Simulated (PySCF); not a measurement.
# CH6O2SeSi: the cost of one run

The runs use PySCF 2.14.0, with density-fitted response routines of our own; the level of theory stands in each step. All values are computed, except where a source is named. Atoms are numbered from 0 throughout.

### 1 The starting structure

11 atoms, charge 0, multiplicity 1; geometry from: GFN2-xTB. The atoms were then displaced at random by about 0.01 Å, so the start is not that level's minimum.

Bonds of the start (Å): C0–O1 1.40, O1–Si2 1.60, Si2–O3 1.62, Si2–Se4 2.31, C0–H5 1.06, C0–H6 1.10, C0–H7 1.09, Si2–H8 1.43, O3–H9 0.98, Se4–H10 1.42.

### 2 Optimising the geometry at PBE0-D3(BJ)/def2-SVP

What the job is given:

```
{"job": {"xc": "PBE0", "basis": "def2-SVP", "d3": "d3bj", "grid": 1, "shake": 0.01, "kind": "geom"}, "charge": 0, "multiplicity": 1}
C     -1.524730    -1.024240    -0.756500
O     -0.988540     0.231830    -0.435410
Si     0.523070     0.706780    -0.662660
O      0.803810     2.062140     0.186470
Se     1.885090    -1.015980     0.063820
H     -0.916440    -1.815110    -0.409680
H     -1.656930    -1.091260    -1.841880
H     -2.505030    -1.057730    -0.283420
H      0.891300     1.074820    -1.994430
H      0.446320     2.147070     1.094600
H      3.080200    -0.244150     0.143170
```

Command:

```sh
OMP_NUM_THREADS=1 python probes_run.py task.json out
```

The driver reads the jobs from task.json and runs them one after another.

Q: Estimate the wall time and peak memory of this first job on 1 thread of Arm Neoverse V1, shared host.

About 2.1 min, with a peak of 0.5 GiB.
